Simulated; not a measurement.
# TlSnH3: a trial structure relaxed, part 2 of 2

The task: take a trial cell of TlSnH3 to zero force and stress.

DFT PBE, scalar-relativistic, plane waves, PAW. The steps go on from the part before.

## (6) Relaxation repeated from the relaxed cell

Contents of input.yaml:

```yaml
crystal:
  lattice:
    - [4.2204930979, 0.0, 0.0]
    - [0.0, 4.2204930979, 0.0]
    - [0.0, 0.0, 4.2204930979]
  atoms:
    - { symbol: Tl, position: [0.5, 0.5, 0.5] }
    - { symbol: Sn, position: [0.0, 0.0, 0.0] }
    - { symbol: H, position: [0.0, 0.5, 0.5] }
    - { symbol: H, position: [0.5, 0.0, 0.5] }
    - { symbol: H, position: [0.5, 0.5, 0.0] }
basis:
  ecutwfc: 420
kpoints:
  mp_grid: { grid: [10, 10, 10] }
hamiltonian:
  xc: pbe
scf:
  occupations: { method: gaussian, width: 0.1 }
output:
  forces: true
  stress: true
  eigenvalues: true
  write_density: true
  write_potential: true
  elf: true
  volumetric_format: npy
relax:
  adjacent_minimum: "off"
  f_tol: 0.01
  max_steps: 80
  cell: { stress_tol: 0.05 }
```

Run with:

```sh
$ dft run input.yaml --threads 1 --pin off --max-ram 2048MiB --backend cpu --events-out ev --progress --plain --runs-dir out
```

Standard output, shortened:

```text
Warning: RAYON_NUM_THREADS=1 ignored (pool sized by the plan → 1); use --threads N
[...]
Pseudopotentials: kind: paw
Pseudopotential: Tl, paw, valence charge 13, recommended cutoff 420 eV (normal), Tl.paw
Pseudopotential: Sn, paw, valence charge 14, recommended cutoff 420 eV (normal), Sn.paw
Pseudopotential: H, paw, valence charge 1, recommended cutoff 420 eV (normal), H.paw
Functional definition: PBE
[...]
Crystal: 5 atoms, lattice volume = 75.178 Å³
Basis set: ecut = 420 eV, 1419 PW (Γ), exchange–correlation on 60×60×60 points (8 copies of the dense FFT grid, shifted against one another)
Bands: 20, of which v1, the nominal top of the filled ones, is band 15 counted from 1 (14 counted from 0)
Symmetry: 48 space group operations
Space group: Pm-3m (ITA 221), of the structure as read, at distance tolerance 4.2e-5 Å
k-points: 56 of 1000
[...]
--- Stress (GPa, compression-positive) ---
       -0.029253       0.000000       0.000000
       -0.000000      -0.029253       0.000000
        0.000000       0.000000      -0.029253
  P = ⅓ Tr σ = -0.0293 GPa (-0.293 kbar)
--- Band table (eV; the first three rows and the last of 56) ---
  k-point 0: bands = ["-14.3925", "-14.3925", "-14.3809", "-14.3809", "-14.3809", "-3.9197", "-3.9197", "-3.3863", "-3.3863", "-3.3863", "-2.7870", "3.0059", "6.6692", "6.6692", "7.4745", "7.4745", "7.4745", "13.6866", "13.8000", "13.8000"]
[...]
--- Relaxed structure (1 steps of the walk, 1 accepted, 1 SCFs on fresh bases) ---
  F+E_penalty+E_count = -17512.31333654 eV   max|allowed force component| = 9.680e-29 eV/Å   (the final SCF, on the basis selected at the relaxed cell)
  cell:  # Å, volume = 75.1778 Å³
    - [4.2204930979, 0.0, 0.0]
    - [0.0, 4.2204930979, 0.0]
    - [0.0, 0.0, 4.2204930979]
  atoms:
    - { symbol: Tl, position: [0.5, 0.5, 0.5] }
    - { symbol: Sn, position: [0.0, 0.0, 0.0] }
    - { symbol: H, position: [0.0, 0.5, 0.5] }
    - { symbol: H, position: [0.5, 0.0, 0.5] }
    - { symbol: H, position: [0.5, 0.5, 0.0] }
```

Run time: 7.4 s. Hardware: 1 thread of Intel Xeon Platinum 8488C (Sapphire Rapids), shared host; peak memory 0.46 GiB.

Step by step:

| step | energy from step 1 (eV/cell) | largest force component (eV/Å) | pressure (GPa) | volume (Å³) |
| --- | --- | --- | --- | --- |
| 1 | 0.0000 | 0.0000 | -0.03 | 75.18 |
| 2 | 0.0000 | 0.0000 | -0.03 | 75.18 |

Step 1 is the start. Step 2 repeats the geometry before it on a plane-wave basis chosen anew for that cell, so its energy need not be comparable with the rows above.

|  | before | after | change |
| --- | --- | --- | --- |
| a (Å) | 4.220 | 4.220 | 0.0 % |
| b (Å) | 4.220 | 4.220 | 0.0 % |
| c (Å) | 4.220 | 4.220 | 0.0 % |
| volume (Å³/atom) | 15.04 | 15.04 | 0.0 % |
| shortest distance (Å) | 2.110 | 2.110 | 0.0 % |
| space group (0.01 Å) | Pm-3m | Pm-3m | same |

Forces and stress were held to the start's 48 operations: a distortion of lower symmetry was not tested.

Density in a lattice plane of the grid's cell (edges 4.22 and 4.22 Å, at 0.500 of the third edge), which holds Tl and H.

Ten even steps from ' ' (0.05 e/Å³) to '@' (9.20 e/Å³):
```
                        ..                      
                                                
                                                
                                                
                                                
                    ..........                  
                  ..::::::::::..                
                ..::--==++==--::..              
..            ..::--++##%%##++--::..            
....          ..::==**%%@@%%**==::..          ..
..            ..::--++##%%##++--::..            
                ..::--==++==--::..              
                  ..::::::::::..                
                    ..........                  
                                                
                                                
                                                
                                                
                        ..                      
                      ......                    
```
Columns run along the first of these edges and rows up along the second, over one cell in 24 and 20 even steps from the bottom left corner. Atoms in the plane (fractional): Tl at (0.50, 0.50), H at (0.00, 0.50), H at (0.50, 0.00).

ELF in the same plane.

Values, 12 rows by 12 columns:
```
0.09 0.09 0.10 0.24 0.65 0.92 0.97 0.92 0.65 0.24 0.10 0.09
0.11 0.10 0.09 0.16 0.32 0.45 0.49 0.45 0.32 0.16 0.09 0.10
0.31 0.24 0.16 0.20 0.27 0.31 0.32 0.31 0.27 0.20 0.16 0.24
0.83 0.65 0.32 0.27 0.36 0.35 0.30 0.35 0.36 0.27 0.32 0.65
0.99 0.92 0.45 0.31 0.35 0.12 0.03 0.12 0.35 0.31 0.45 0.92
1.00 0.97 0.49 0.32 0.30 0.03 0.04 0.03 0.30 0.32 0.49 0.97
0.99 0.92 0.45 0.31 0.35 0.12 0.03 0.12 0.35 0.31 0.45 0.92
0.83 0.65 0.32 0.27 0.36 0.35 0.30 0.35 0.36 0.27 0.32 0.65
0.31 0.24 0.16 0.20 0.27 0.31 0.32 0.31 0.27 0.20 0.16 0.24
0.11 0.10 0.09 0.16 0.32 0.45 0.49 0.45 0.32 0.16 0.09 0.10
0.09 0.09 0.10 0.24 0.65 0.92 0.97 0.92 0.65 0.24 0.10 0.09
0.10 0.09 0.11 0.31 0.83 0.99 1.00 0.99 0.83 0.31 0.11 0.09
```
Columns run along the first of these edges and rows up along the second, over one cell in 12 and 12 even steps from the bottom left corner. Atoms in the plane (fractional): Tl at (0.50, 0.50), H at (0.00, 0.50), H at (0.50, 0.00).

Both are smooth fields of the valence electrons: close to the nuclei they are not physical.

Maxima of ELF outside the ion cores: 1.00 at H.

## (7) Changed: accuracy low, ecutwfc left out

input.yaml, as its differences from that of step 6:

```diff
@@ -11,4 +11,2 @@
     - { symbol: H, position: [0.5, 0.5, 0.0] }
-basis:
-  ecutwfc: 420
 kpoints:
@@ -21,12 +19,4 @@
   forces: true
+  eigenvalues: true
   stress: true
-  eigenvalues: true
-  write_density: true
-  write_potential: true
-  elf: true
-  volumetric_format: npy
-relax:
-  adjacent_minimum: "off"
-  f_tol: 0.01
-  max_steps: 80
-  cell: { stress_tol: 0.05 }
+accuracy: low
```

Run with:

```sh
$ dft run input.yaml --threads 1 --pin off --max-ram 2048MiB --backend cpu --events-out ev --progress --plain --runs-dir out
```

Standard output, shortened:

```text
Warning: RAYON_NUM_THREADS=1 ignored (pool sized by the plan → 1); use --threads N
[...]
Pseudopotentials: kind: paw
Pseudopotential: Tl, paw, valence charge 13, recommended cutoff 420 eV (normal), Tl.paw
Pseudopotential: Sn, paw, valence charge 14, recommended cutoff 420 eV (normal), Sn.paw
Pseudopotential: H, paw, valence charge 1, recommended cutoff 420 eV (normal), H.paw
Functional definition: PBE
[...]
Crystal: 5 atoms, lattice volume = 75.178 Å³
Basis set: ecut = 420 eV, 1419 PW (Γ), exchange–correlation on 60×60×60 points (8 copies of the dense FFT grid, shifted against one another)
Bands: 20, of which v1, the nominal top of the filled ones, is band 15 counted from 1 (14 counted from 0)
Symmetry: 48 space group operations
Space group: Pm-3m (ITA 221), of the structure as read, at distance tolerance 4.2e-5 Å
k-points: 56 of 1000
[...]
SCF converged after 7 iterations
Free energy (F): -17512.313337 eV
[...]
E sigma→0 (E₀):  -17512.307793 eV
Entropy (-TS):   -0.011087 eV (-2.217 meV/atom)
Fermi energy:    7.989164 eV
[...]
--- Forces (eV/Å), atoms counted from 1 ---
  atom   1  Tl     0.00000000    -0.00000000    -0.00000000
  atom   2  Sn    -0.00000000     0.00000000    -0.00000000
  atom   3  H      0.00000000     0.00000000     0.00000000
  atom   4  H      0.00000000     0.00000000    -0.00000000
  atom   5  H      0.00000000    -0.00000000     0.00000000
[...]
--- Stress (GPa, compression-positive) ---
       -0.029359      -0.000000       0.000000
        0.000000      -0.029359       0.000000
        0.000000       0.000000      -0.029359
  P = ⅓ Tr σ = -0.0294 GPa (-0.294 kbar)
--- Band table (eV; the first three rows and the last of 56) ---
  k-point 0: bands = ["-14.3925", "-14.3925", "-14.3809", "-14.3809", "-14.3809", "-3.9196", "-3.9196", "-3.3862", "-3.3862", "-3.3862", "-2.7870", "3.0059", "6.6693", "6.6693", "7.4745", "7.4745", "7.4745", "13.6867", "13.8000", "13.8000"]
[...]
```

Run time: 3.1 s. Hardware: 1 thread of Intel Xeon Platinum 8488C (Sapphire Rapids), shared host; peak memory 0.43 GiB.

```
    run     ending  energy change  pressure (GPa)  gap (eV)  force (eV/Å)  cycles   time
 step 6  converged              0             0.0      0.00          0.00       -  7.4 s
variant  converged   0.0 meV/atom             0.0      0.00          0.00       7  3.1 s
```

The changed keys (accuracy and ecutwfc) make no visible difference here (energy 0.0 meV/atom).

## (8) Summary of results

This closing draws on all 2 parts. Changes of volume or cell count from the first structure of part 1.

| quantity | value |
| --- | --- |
| symmetry at the end (tolerance 0.05 Å) | space group Pm-3m (No. 221) |
| conventional cell | a = 4.220 Å, b = 4.220 Å, c = 4.220 Å, α = 90.00°, β = 90.00°, γ = 90.00° |
| volume | 15.04 Å³/atom |
| energy over the elements (uncorrected; H, N, O, F and Cl as molecules), grey Sn | +0.73 eV/atom |
| gap on the mesh | none (metal) |

**Reading.** The space group Pm-3m (No. 221) is kept, and the volume per atom shrinks by 7.4 % from the first guess. With a positive formation energy it can't be a ground state. No finished test with a distortion of lower symmetry is shown, so the end may be a saddle point. The runs treat Tl without spin-orbit coupling.
